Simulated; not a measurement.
**Be2ZnO3: a trial structure relaxed**

The task: take a trial cell of Be2ZnO3 to zero force and stress.

Program: an electronic-structure code. Level of theory: DFT PBE, scalar-relativistic, plane waves, PAW. These are calculated values, not measurements.

**1. The starting structure**

The structure is tetragonal, space group I-4m2 (No. 119). Conventional cell: a = 2.984 Å, b = 2.984 Å, c = 12.658 Å, α = 90.00°, β = 90.00°, γ = 90.00°. Around Be (site symmetry 2mm) lie 4 O at 1.83 Å. Zn (site symmetry -4m2) has 4 O at 1.83 Å in its first shell of neighbours. O (site symmetry -4m2) is surrounded by 4 Be at 1.83 Å. Around O (site symmetry 2mm) lie 2 Zn at 1.83 Å and 2 Be at 1.83 Å.

Coordinates:

```cif
data_structure
_symmetry_space_group_name_H-M 'P 1'
_symmetry_Int_Tables_number 1
_cell_length_a 6.6713
_cell_length_b 6.6713
_cell_length_c 6.6713
_cell_angle_alpha 154.158
_cell_angle_beta 154.158
_cell_angle_gamma 36.870
_cell_volume 56.34
loop_
_atom_site_label
_atom_site_type_symbol
_atom_site_fract_x
_atom_site_fract_y
_atom_site_fract_z
_atom_site_occupancy
Be1 Be 0.66667 0.66667 0.00000 1
Be2 Be 0.33333 0.33333 0.00000 1
Zn1 Zn 0.00000 0.00000 0.00000 1
O1 O 0.75000 0.25000 0.50000 1
O2 O 0.41667 0.91667 0.50000 1
O3 O 0.08333 0.58333 0.50000 1
```

The start is an ordering of an alloy on its end members' structure types: elements ordered on the sites of the BeO type, Be/Zn on Be (I-4m2, No. 119).

**2. Probe: one point on a coarse mesh**

The input, input.yaml:

```yaml
crystal:
  lattice:
    - [-1.49175753, 1.49175753, 6.32899118]
    - [1.49175753, -1.49175753, 6.32899118]
    - [1.49175753, 1.49175753, -6.32899118]
  atoms:
    - { symbol: Be, position: [0.66666667, 0.66666667, 0.0] }
    - { symbol: Be, position: [0.33333333, 0.33333333, 0.0] }
    - { symbol: Zn, position: [0.0, 0.0, 0.0] }
    - { symbol: O, position: [0.75, 0.25, 0.5] }
    - { symbol: O, position: [0.41666667, 0.91666667, 0.5] }
    - { symbol: O, position: [0.08333333, 0.58333333, 0.5] }
basis:
  ecutwfc: 420
kpoints:
  mp_grid: { grid: [8, 8, 8] }
hamiltonian:
  xc: pbe
scf:
  occupations: { method: gaussian, width: 0.1 }
  lower_state_search: "off"
output:
  forces: true
  stress: true
  eigenvalues: true
```

The run is started by

```console
dft run input.yaml --threads 1 --pin off --max-ram 2560MiB --backend cpu --events-out ev --progress --plain --runs-dir out
```

What it wrote, cut to the lines that bear on the results:

```text
Warning: RAYON_NUM_THREADS=1 ignored (pool sized by the plan → 1); use --threads N
[...]
Pseudopotentials: kind: paw
Pseudopotential: Be, paw, valence charge 2, recommended cutoff 420 eV (normal), Be.paw
Pseudopotential: Zn, paw, valence charge 12, recommended cutoff 420 eV (normal), Zn.paw
Pseudopotential: O, paw, valence charge 6, recommended cutoff 420 eV (normal), O.paw
Functional definition: PBE
[...]
Crystal: 6 atoms, lattice volume = 56.337 Å³
Basis set: ecut = 420 eV, 1049 PW (Γ), FFT grids on a1+a3, a2+a3, a3, exchange–correlation on 40×40×90 points (8 copies of the dense FFT grid, shifted against one another)
Bands: 23, of which v1, the nominal top of the filled ones, is band 17 counted from 1 (16 counted from 0)
Symmetry: 8 space group operations
Space group: I-4m2 (ITA 119), of the structure as read, at distance tolerance 3.8e-5 Å
k-points: 59 of 512 (time reversal used)
[...]
SCF iter   1: F=—  HF=-5211.046066 eV  |F-HF|=—  |Δ(HF+E_count)|=         —  Δρ=3.07e-3  dr2=8.27e-3  ethr=1.77e-3  ⟨swp⟩=5.3  Hψ=6598  notcnv=0
[...]
SCF iter   6: F=-5211.045380 eV  HF=-5211.045380 eV  |F-HF|=1.36e-8  |Δ(HF+E_count)|=   1.71e-7  Δρ=1.33e-5  dr2=5.75e-8  ethr=2.94e-10  ⟨swp⟩=7.0  Hψ=5770  notcnv=0
[...]
SCF converged after 6 iterations
Free energy (F): -5211.045380 eV
[...]
E sigma→0 (E₀):  -5211.045380 eV
Fermi energy:    7.717946 eV
[...]
--- Forces (eV/Å), atoms counted from 1 ---
  atom   1  Be     0.00000000     0.00000000     0.21438731
  atom   2  Be     0.00000000     0.00000000    -0.21438731
  atom   3  Zn     0.00000000     0.00000000     0.00000000
  atom   4  O      0.00000000     0.00000000    -0.00000000
  atom   5  O     -0.00000000     0.00000000    -4.90245270
  atom   6  O     -0.00000000     0.00000000     4.90245270
[...]
--- Stress (GPa, compression-positive) ---
       -3.064744       0.000000       0.000000
        0.000000      -3.064744       0.000000
        0.000000       0.000000      -3.313793
  P = ⅓ Tr σ = -3.1478 GPa (-31.478 kbar)
--- Band table (eV; the first three rows and the last of 59) ---
  k-point 0: bands = ["-12.4604", "-11.5301", "-11.1980", "0.0823", "0.3679", "0.5412", "0.5412", "2.2611", "2.9795", "3.2846", "3.3936", "3.3936", "3.9979", "3.9979", "6.0480", "6.3016", "6.3016", "9.1318", "11.5768", "12.2618", "17.4993", "17.5390"]
[...]
```

Run time: 14 s. Hardware: 1 thread of Intel Xeon at 2.50GHz (Skylake/Cascade Lake), shared host; peak memory 0.4 GiB.

The probe gives pressure -3.1 GPa, largest force 4.90 eV/Å, gap on this mesh 2.83 eV. A cheap, loose relaxation comes first.

**3. Coarse relaxation**

Edit input.yaml of step 2 so:

```diff
@@ -25 +25,6 @@
   eigenvalues: true
+relax:
+  adjacent_minimum: "off"
+  f_tol: 0.04
+  max_steps: 70
+  cell: { stress_tol: 0.4 }
```

The run is started by

```console
dft run input.yaml --threads 1 --pin off --max-ram 2560MiB --backend cpu --events-out ev --progress --plain --runs-dir out
```

What it wrote:

```text
Warning: RAYON_NUM_THREADS=1 ignored (pool sized by the plan → 1); use --threads N
basis.fft_grid_basis auto: the FFT boxes are laid along the combinations [[1, 0, 1], [0, 1, 1], [0, 0, 1]] of the cell's own vectors, 2.984, 2.984 and 6.671 Å long. The dense box has 20×20×45 points. Along the cell's own vectors, as sized, it would have 45×45×45, 5.06 times as many. Of the 8 symmetry operations that the crystal satisfies within crystal.symmetry.tolerance (time reversal apart; of a slab, those that keep its plane) the dense box along the cell's own vectors carries 8, and the one as laid loses 6 of those. basis.fft_grid_basis: typed keeps the cell's own vectors: state it where this run's energies or levels are differenced outside the engine with another run's, or held beside a run that keeps those vectors.
Engine: dft, x86_64-unknown-linux-gnu
[... 5 set-up lines as earlier in the session ...]
  parameter kappa = 0.804
  parameter beta = 0.06672455060314922
  exchange = pbe_x(kappa = kappa, mu = beta*pi^2/3)
  correlation = pbe_c(beta = beta)
Crystal: 6 atoms, lattice volume = 56.337 Å³
Basis set: ecut = 420 eV, 1049 PW (Γ), FFT grids on a1+a3, a2+a3, a3, exchange–correlation on 40×40×90 points (8 copies of the dense FFT grid, shifted against one another)
Bands: 23, of which v1, the nominal top of the filled ones, is band 17 counted from 1 (16 counted from 0)
[... 2 set-up lines as earlier in the session ...]
k-points: 59 of 512 (time reversal used)
Non-local potential: Be, projectors of the file, l = 0: 2, l = 1: 2, l = 2: 1
Non-local potential: Zn, projectors of the file, l = 0: 2, l = 1: 2, l = 2: 3, l = 3: 1
Non-local potential: O, projectors of the file, l = 0: 2, l = 1: 2, l = 2: 1
PAW form: soft (Blöchl's): semilocal exchange-correlation on the pseudo side does not see the compensation charge
PAW one-centre angular grid: Be, 110 points (default); XC on 64 Gauss nodes
PAW one-centre angular grid: Zn, 590 points (default); XC on 64 Gauss nodes
PAW one-centre angular grid: O, 110 points (default); XC on 64 Gauss nodes
Initial density: superposition of atomic densities (neutral atoms: chi_scale 0, normalization atom), corrected by the library's trained network
Initial wavefunctions: pseudopotential atomic-orbital guess
Functional: x = pbe(κ = 0.804, μ = 0.2195149727645171), c = pbe(β = 0.06672455060314922)
SCF iter   1: F=—  HF=-5211.046066 eV  |F-HF|=—  |Δ(HF+E_count)|=         —  Δρ=3.07e-3  dr2=8.27e-3  ethr=1.77e-3  ⟨swp⟩=5.3  Hψ=6598  notcnv=0
preconditioner: auto → none  [insulator: Δε(μ)=2.878 eV  Ē_g=14.861 eV  σ=0.100 eV  W_gap=1.00  n_scr=12 (ndim 8)  ℏωp=28.8 eV  f_vac=0.000  D(μ)=0.00/eV (n_scr^D=0)  ε∞_Penn≈4.8]
SCF iter   2: F=—  HF=-5211.045381 eV  |F-HF|=—  |Δ(HF+E_count)|=   6.86e-4  Δρ=1.00e-3  dr2=9.82e-4  ethr=2.43e-5  ⟨swp⟩=2.3  Hψ=2638  notcnv=0
SCF iter   3: F=—  HF=-5211.045314 eV  |F-HF|=—  |Δ(HF+E_count)|=   6.71e-5  Δρ=5.43e-4  dr2=1.31e-4  ethr=2.89e-6  ⟨swp⟩=2.0  Hψ=2063  notcnv=0
SCF iter   4: F=—  HF=-5211.045289 eV  |F-HF|=—  |Δ(HF+E_count)|=   2.45e-5  Δρ=1.67e-4  dr2=1.11e-5  ethr=3.86e-7  ⟨swp⟩=2.0  Hψ=2086  notcnv=0
SCF iter   5: F=—  HF=-5211.045380 eV  |F-HF|=—  |Δ(HF+E_count)|=   9.04e-5  Δρ=4.90e-5  dr2=7.08e-7  ethr=3.25e-8  ⟨swp⟩=2.0  Hψ=2103  notcnv=0
SCF iter   6: F=-5211.045380 eV  HF=-5211.045380 eV  |F-HF|=1.36e-8  |Δ(HF+E_count)|=   1.71e-7  Δρ=1.33e-5  dr2=5.75e-8  ethr=2.94e-10  ⟨swp⟩=8.2  Hψ=6234  notcnv=0
SCF 1 converged in 6 iterations: F = -5211.045380 eV  dr2 = 5.75e-8
relax step   1: F+E_penalty+E_count = -5211.04537986 eV  Δ(F+E_penalty+E_count) = +0.000e0 eV  max|allowed force component| = 4.902e0 eV/Å  Δτ_max = 0.0000 Å  P = -3.148 GPa  Ω = 56.337 Å³  (6 SCF iters, dr2 threshold 1.00e-7 eV, accepted)
Crystal: 6 atoms, lattice volume = 53.246 Å³
Basis set: ecut = 420 eV, 1017 PW (Γ), FFT grids on a1+a3, a2+a3, a3, exchange–correlation on 40×40×90 points (8 copies of the dense FFT grid, shifted against one another)
Initial density: handed on by an earlier stage of this run
Initial wavefunctions: those handed on with the density
iter 1 solved again at ethr=2.39e-4 eV; its pass at ethr=3.10e-3 eV (dr2=8.13e-2 eV) is discarded
SCF iter   1: F=—  HF=-5212.202690 eV  |F-HF|=—  |Δ(HF+E_count)|=         —  Δρ=1.42e-2  dr2=8.25e-2  ethr=2.39e-4  ⟨swp⟩=1.0  Hψ=8866  notcnv=0
preconditioner: auto → none  [insulator: Δε(μ)=3.319 eV  Ē_g=15.358 eV  σ=0.100 eV  W_gap=1.00  n_scr=12 (ndim 8)  ℏωp=29.7 eV  f_vac=0.000  D(μ)=0.00/eV (n_scr^D=0)  ε∞_Penn≈4.7]
SCF iter   2: F=—  HF=-5212.187957 eV  |F-HF|=—  |Δ(HF+E_count)|=   1.47e-2  Δρ=5.41e-3  dr2=8.00e-3  ethr=2.39e-4  ⟨swp⟩=2.8  Hψ=2528  notcnv=0
SCF iter   3: F=—  HF=-5212.189497 eV  |F-HF|=—  |Δ(HF+E_count)|=   1.54e-3  Δρ=1.55e-3  dr2=5.95e-4  ethr=2.35e-5  ⟨swp⟩=2.6  Hψ=2444  notcnv=0
SCF iter   4: F=—  HF=-5212.189675 eV  |F-HF|=—  |Δ(HF+E_count)|=   1.78e-4  Δρ=6.15e-4  dr2=1.04e-4  ethr=1.75e-6  ⟨swp⟩=2.0  Hψ=2178  notcnv=0
SCF iter   5: F=—  HF=-5212.189664 eV  |F-HF|=—  |Δ(HF+E_count)|=   1.04e-5  Δρ=9.88e-5  dr2=3.24e-6  ethr=3.05e-7  ⟨swp⟩=2.0  Hψ=2201  notcnv=0
SCF iter   6: F=—  HF=-5212.189665 eV  |F-HF|=—  |Δ(HF+E_count)|=   7.89e-7  Δρ=4.37e-5  dr2=6.37e-7  ethr=1.76e-9  ⟨swp⟩=8.4  Hψ=7714  notcnv=0
SCF iter   7: F=-5212.189665 eV  HF=-5212.189665 eV  |F-HF|=1.71e-9  |Δ(HF+E_count)|=   6.90e-8  Δρ=5.31e-6  dr2=1.01e-8  ethr=1.76e-9  ⟨swp⟩=5.9  Hψ=6153  notcnv=0
SCF 2 converged in 7 iterations: F = -5212.189665 eV  dr2 = 1.01e-8
relax step   2: F+E_penalty+E_count = -5212.18966497 eV  Δ(F+E_penalty+E_count) = -1.144e0 eV  max|allowed force component| = 2.641e0 eV/Å  Δτ_max = 0.1511 Å  P = -1.464 GPa  Ω = 53.246 Å³  energy of the carried Pulay correction = +1.367e-2 eV  (7 SCF iters, dr2 threshold 6.00e-7 eV, accepted)
Crystal: 6 atoms, lattice volume = 50.167 Å³
Basis set: ecut = 420 eV, 977 PW (Γ), FFT grids on a1+a3, a2+a3, a3, exchange–correlation on 40×40×90 points (8 copies of the dense FFT grid, shifted against one another)
iter 1 solved again at ethr=2.86e-4 eV; its pass at ethr=3.10e-3 eV (dr2=9.71e-2 eV) is discarded
SCF iter   1: F=—  HF=-5212.691663 eV  |F-HF|=—  |Δ(HF+E_count)|=         —  Δρ=1.64e-2  dr2=9.68e-2  ethr=2.86e-4  ⟨swp⟩=1.2  Hψ=7676  notcnv=0
preconditioner: auto → none  [insulator: Δε(μ)=3.368 eV  Ē_g=15.840 eV  σ=0.100 eV  W_gap=1.00  n_scr=12 (ndim 8)  ℏωp=30.6 eV  f_vac=0.000  D(μ)=0.00/eV (n_scr^D=0)  ε∞_Penn≈4.7]
SCF iter   2: F=—  HF=-5212.671506 eV  |F-HF|=—  |Δ(HF+E_count)|=   2.02e-2  Δρ=5.95e-3  dr2=7.40e-3  ethr=2.85e-4  ⟨swp⟩=2.6  Hψ=2406  notcnv=0
SCF iter   3: F=—  HF=-5212.672758 eV  |F-HF|=—  |Δ(HF+E_count)|=   1.25e-3  Δρ=1.81e-3  dr2=6.87e-4  ethr=2.18e-5  ⟨swp⟩=2.0  Hψ=2586  notcnv=0
SCF iter   4: F=—  HF=-5212.673108 eV  |F-HF|=—  |Δ(HF+E_count)|=   3.50e-4  Δρ=5.09e-4  dr2=6.78e-5  ethr=2.02e-6  ⟨swp⟩=2.0  Hψ=2119  notcnv=0
SCF iter   5: F=—  HF=-5212.673004 eV  |F-HF|=—  |Δ(HF+E_count)|=   1.04e-4  Δρ=1.00e-4  dr2=2.16e-6  ethr=1.99e-7  ⟨swp⟩=2.0  Hψ=2129  notcnv=0
SCF iter   6: F=—  HF=-5212.673003 eV  |F-HF|=—  |Δ(HF+E_count)|=   6.08e-7  Δρ=5.18e-5  dr2=8.71e-7  ethr=1.76e-9  ⟨swp⟩=8.2  Hψ=7040  notcnv=0
SCF iter   7: F=-5212.673003 eV  HF=-5212.673003 eV  |F-HF|=4.56e-9  |Δ(HF+E_count)|=   1.32e-7  Δρ=7.41e-6  dr2=2.09e-8  ethr=1.76e-9  ⟨swp⟩=5.2  Hψ=5672  notcnv=0
SCF 3 converged in 7 iterations: F = -5212.673003 eV  dr2 = 2.09e-8
relax step   3: F+E_penalty+E_count = -5212.67300294 eV  Δ(F+E_penalty+E_count) = -4.833e-1 eV  max|allowed force component| = 1.313e-1 eV/Å  Δτ_max = 0.1528 Å  P = +4.829 GPa  Ω = 50.167 Å³  energy of the carried Pulay correction = +2.808e-2 eV  (7 SCF iters, dr2 threshold 6.00e-7 eV, accepted)
[... 11 lines left out ...]
relax step   4: F+E_penalty+E_count = -5212.70418443 eV  Δ(F+E_penalty+E_count) = -3.118e-2 eV  max|allowed force component| = 9.978e-2 eV/Å  Δτ_max = 0.0038 Å  P = -0.682 GPa  Ω = 51.569 Å³  energy of the carried Pulay correction = +2.142e-2 eV  (6 SCF iters, dr2 threshold 6.00e-7 eV, accepted)
[... 13 lines left out ...]
relax step   5: F+E_penalty+E_count = -5212.70959049 eV  Δ(F+E_penalty+E_count) = -5.406e-3 eV  max|allowed force component| = 8.079e-2 eV/Å  Δτ_max = 0.0040 Å  P = -0.405 GPa  Ω = 51.461 Å³  energy of the carried Pulay correction = +2.192e-2 eV  (6 SCF iters, dr2 threshold 6.00e-7 eV, accepted)
[... 12 lines left out ...]
relax step   6: F+E_penalty+E_count = -5212.71126336 eV  Δ(F+E_penalty+E_count) = -1.673e-3 eV  max|allowed force component| = 1.138e-2 eV/Å  Δτ_max = 0.0057 Å  P = +0.035 GPa  Ω = 51.333 Å³  energy of the carried Pulay correction = +2.252e-2 eV  (6 SCF iters, dr2 threshold 6.00e-7 eV, accepted)
[... 11 lines left out ...]
relax step   7: F+E_penalty+E_count = -5212.69744814 eV  Δ(F+E_penalty+E_count) = +1.382e-2 eV  max|allowed force component| = 1.116e-2 eV/Å  Δτ_max = 0.0000 Å  P = -0.421 GPa  Ω = 51.333 Å³  stress off target by 4.99e-1 GPa  SCF on the basis re-selected at this cell (its energy is not comparable with the rows above)  (6 SCF iters)
[... 13 lines left out ...]
relax step   8: F+E_penalty+E_count = -5212.69829630 eV  Δ(F+E_penalty+E_count) = -8.482e-4 eV  max|allowed force component| = 1.801e-3 eV/Å  Δτ_max = 0.0004 Å  P = +0.005 GPa  Ω = 51.206 Å³  energy of the carried Pulay correction = +6.264e-4 eV  (6 SCF iters, dr2 threshold 6.00e-7 eV, accepted)
iter 1 solved again at ethr=9.12e-8 eV; its pass at ethr=3.10e-3 eV (dr2=3.10e-5 eV) is discarded
SCF iter   1: F=—  HF=-5212.697699 eV  |F-HF|=—  |Δ(HF+E_count)|=         —  Δρ=2.81e-5  dr2=6.28e-8  ethr=9.12e-8  ⟨swp⟩=3.0  Hψ=10190  notcnv=0
preconditioner: auto → none  [insulator: Δε(μ)=3.083 eV  Ē_g=15.660 eV  σ=0.100 eV  W_gap=1.00  n_scr=12 (ndim 8)  ℏωp=30.3 eV  f_vac=0.000  D(μ)=0.00/eV (n_scr^D=0)  ε∞_Penn≈4.7]
SCF iter   2: F=—  HF=-5212.697674 eV  |F-HF|=—  |Δ(HF+E_count)|=   2.50e-5  Δρ=1.33e-5  dr2=1.67e-8  ethr=1.85e-10  ⟨swp⟩=2.0  Hψ=2360  notcnv=0
iter 3 did not close the SCF: its close was put off for the readings that it lacked (scf_convergence_deferred on its scf_iter line)
SCF iter   3: F=-5212.697674 eV  HF=-5212.697674 eV  |F-HF|=2.36e-9  |Δ(HF+E_count)|=   3.22e-8  Δρ=4.02e-6  dr2=1.48e-9  ethr=4.91e-11  ⟨swp⟩=2.0  Hψ=2126  notcnv=0
iter 4 did not close the SCF: its close was put off for the readings that it lacked (scf_convergence_deferred on its scf_iter line)
SCF iter   4: F=-5212.697674 eV  HF=-5212.697674 eV  |F-HF|=5.82e-11  |Δ(HF+E_count)|=   3.36e-9  Δρ=8.43e-7  dr2=1.40e-10  ethr=4.34e-12  ⟨swp⟩=2.0  Hψ=2350  notcnv=0
iter 5 did not close the SCF: its close was put off for the readings that it lacked (scf_convergence_deferred on its scf_iter line)
SCF iter   5: F=-5212.697674 eV  HF=-5212.697674 eV  |F-HF|=9.09e-12  |Δ(HF+E_count)|=  3.46e-11  Δρ=2.42e-7  dr2=1.19e-11  ethr=1.00e-12  ⟨swp⟩=2.3  Hψ=1989  notcnv=0
SCF iter   6: F=-5212.697674 eV  HF=-5212.697674 eV  |F-HF|=9.09e-13  |Δ(HF+E_count)|=  1.27e-11  Δρ=8.54e-8  dr2=1.57e-12  ethr=1.00e-12  ⟨swp⟩=1.9  Hψ=3232  notcnv=0
SCF 9 converged in 6 iterations: F = -5212.697674 eV  dr2 = 1.57e-12
relax step   9: F+E_penalty+E_count = -5212.69767357 eV  Δ(F+E_penalty+E_count) = +6.227e-4 eV  max|allowed force component| = 1.801e-3 eV/Å  Δτ_max = 0.0000 Å  P = -0.008 GPa  Ω = 51.206 Å³  stress off target by 9.83e-3 GPa  SCF on the basis re-selected at this cell (its energy is not comparable with the rows above)  (6 SCF iters)
basis re-selected at this cell: Δ(F+E_penalty+E_count) = +6.227e-4 eV, ΔP = -0.013 GPa vs the last step (what re-selecting the basis moved, of the pressure what is left beyond the Pulay correction that the steps carried, after the strain that the cell walked since its last selection, with what the two solves' SCF thresholds leave and, on support functions, any second-order correction that the steps lacked; it is no measure of the basis error at this ecutwfc). This SCF's stress stands 9.83e-3 GPa from its target on what of the cell is left free (relax.cell.stress_tol is 4.00e-1 GPa) and its largest allowed force component is 1.80e-3 eV/Å (relax.f_tol is 4.00e-2 eV/Å): within both
SCF converged after 6 iterations
Free energy (F): -5212.697674 eV
Harris-Foulkes:  -5212.697674 eV  (|F-HF|=9.09e-13)
Internal energy: -5212.697674 eV  (E = F + TS)
E sigma→0 (E₀):  -5212.697674 eV
Fermi energy:    8.426704 eV
--- Per-component energies (eV) ---
  E_band       = 28.773057
  E_kinetic    = 702.112783
  E_local      = -2850.338503  (includes V_loc(G=0)·N_el)
  E_nonlocal   = 771.538194
  E_hartree    = 1147.585164
  E_xc         = -398.388938
  E_vxc        = -376.663943  (∫ρ·V_xc dr)
  E_paw        = -2425.384739  (= ΣΔE_a)
  E_vpaw       = -513.052885  (= ΣTr[D̂ρ^β])
  E_aug_tail   = 0.007045  (compensation charges beyond the density's cutoff)
  E_ewald      = -2159.828679
  E_smearing   = -0.000000  (= −TS)
  E_closure    = -0.000000  (closes the sum)
  Σ components = -5212.697674   (vs F -5212.697674, Δ=0.00e0)
--- Forces (eV/Å), atoms counted from 1 ---
  atom   1  Be    -0.00000000     0.00000000    -0.00180076
  atom   2  Be     0.00000000    -0.00000000     0.00180076
  atom   3  Zn    -0.00000000     0.00000000     0.00000000
  atom   4  O      0.00000000     0.00000000    -0.00000000
  atom   5  O     -0.00000000     0.00000000     0.00007223
  atom   6  O      0.00000000     0.00000000    -0.00007223
  max |Σ_I F_I| component: 5.53e-17 eV/Å
--- Stress (GPa, compression-positive) ---
       -0.009828       0.000000       0.000000
        0.000000      -0.009828       0.000000
        0.000000       0.000000      -0.004421
  P = ⅓ Tr σ = -0.0080 GPa (-0.080 kbar)
--- Band table (eV; the first three rows and the last of 59) ---
  k-point 0: bands = ["-11.7694", "-10.7741", "-10.1725", "0.9363", "1.0034", "1.6787", "1.6787", "2.4508", "2.9223", "3.6365", "4.0925", "4.0925", "4.9024", "4.9024", "6.0215", "6.8838", "6.8838", "9.9673", "13.7835", "14.0278", "17.8861", "20.2630", "20.9654"]
  k-point 1: bands = ["-11.5460", "-10.6605", "-10.1213", "1.0413", "1.0663", "1.5520", "1.6523", "2.3220", "2.5787", "3.2945", "3.8858", "4.1887", "4.6371", "4.7324", "5.9139", "6.1763", "6.6700", "10.8556", "14.8208", "14.8297", "17.9775", "19.5049", "20.0010"]
  k-point 2: bands = ["-10.9685", "-10.3906", "-10.0334", "1.1751", "1.3035", "1.3657", "1.6940", "1.9867", "2.3431", "2.5641", "3.2374", "3.9792", "3.9988", "4.8191", "5.1823", "5.8550", "5.9773", "11.9625", "15.6896", "16.7213", "17.5056", "18.3417", "19.0566"]
  k-point 58: bands = ["-11.5695", "-11.1937", "-9.9411", "0.8338", "1.1091", "1.7118", "1.7118", "2.4507", "2.7347", "3.7762", "3.7762", "4.5308", "4.8821", "5.4163", "5.4163", "6.6370", "6.6370", "10.9049", "13.1026", "14.0621", "17.9298", "20.2461", "21.2001"]
--- Relaxed structure (7 steps of the walk, 7 accepted, 2 SCFs on fresh bases) ---
  F+E_penalty+E_count = -5212.69767357 eV   max|allowed force component| = 1.801e-3 eV/Å   (the final SCF, on the basis selected at the relaxed cell)
  cell:  # Å, volume = 51.2064 Å³
    - [-1.4222505732325395, 1.4222505732325395, 6.328669194833651]
    - [1.4222505732325395, -1.4222505732325395, 6.328669194833651]
    - [1.4222505732325395, 1.4222505732325395, -6.328669194833651]
  atoms:
    - { symbol: Be, position: [0.6778895030255088, 0.6778895030255088, 3.5820995294656594e-34] }
    - { symbol: Be, position: [0.3221104969744912, 0.3221104969744912, -1.4701458635116874e-33] }
    - { symbol: Zn, position: [-1.14204843673627e-20, -1.142048436736396e-20, -1.0893213929858493e-33] }
    - { symbol: O, position: [0.75, 0.24999999999999997, 0.5] }
    - { symbol: O, position: [0.39311586535266085, 0.8931158653526607, 0.5] }
    - { symbol: O, position: [0.10688413464733913, 0.606884134647339, 0.5] }
```

Run time: 2.8 min. Hardware: 1 thread of Intel Xeon at 2.50GHz (Skylake/Cascade Lake), shared host; peak memory 0.42 GiB.

Relaxation path:

| step | energy from step 1 (eV/cell) | largest force component (eV/Å) | pressure (GPa) | volume (Å³) |
| --- | --- | --- | --- | --- |
| 1 | 0.0000 | 4.9025 | -3.15 | 56.34 |
| 2 | -1.1443 | 2.6409 | -1.46 | 53.25 |
| 3 | -1.6276 | 0.1313 | 4.83 | 50.17 |
| 4 | -1.6588 | 0.0998 | -0.68 | 51.57 |
| 5 | -1.6642 | 0.0808 | -0.41 | 51.46 |
| 6 | -1.6659 | 0.0114 | 0.04 | 51.33 |
| 7 | -1.6521 | 0.0112 | -0.42 | 51.33 |
| 8 | -1.6529 | 0.0018 | 0.00 | 51.21 |
| 9 | -1.6523 | 0.0018 | -0.01 | 51.21 |

Step 1 is the start. Steps 7, 9 each repeat the geometry before them on a plane-wave basis chosen anew, so the energy can jump there without any move.

Lengths and angles in the start's conventional setting:

|  | before | after | change |
| --- | --- | --- | --- |
| a (Å) | 2.984 | 2.845 | -4.7 % |
| b (Å) | 2.984 | 2.845 | -4.7 % |
| c (Å) | 12.658 | 12.657 | 0.0 % |
| volume (Å³/atom) | 9.39 | 8.53 | -9.1 % |
| shortest distance (Å) | 1.827 | 1.682 | -7.9 % |
| space group (0.01 Å) | I-4m2 | I-4m2 | same |

Forces and stress were held to the start's 8 operations: a distortion of lower symmetry was not tested.

(Part 1 of 2 ends here.)
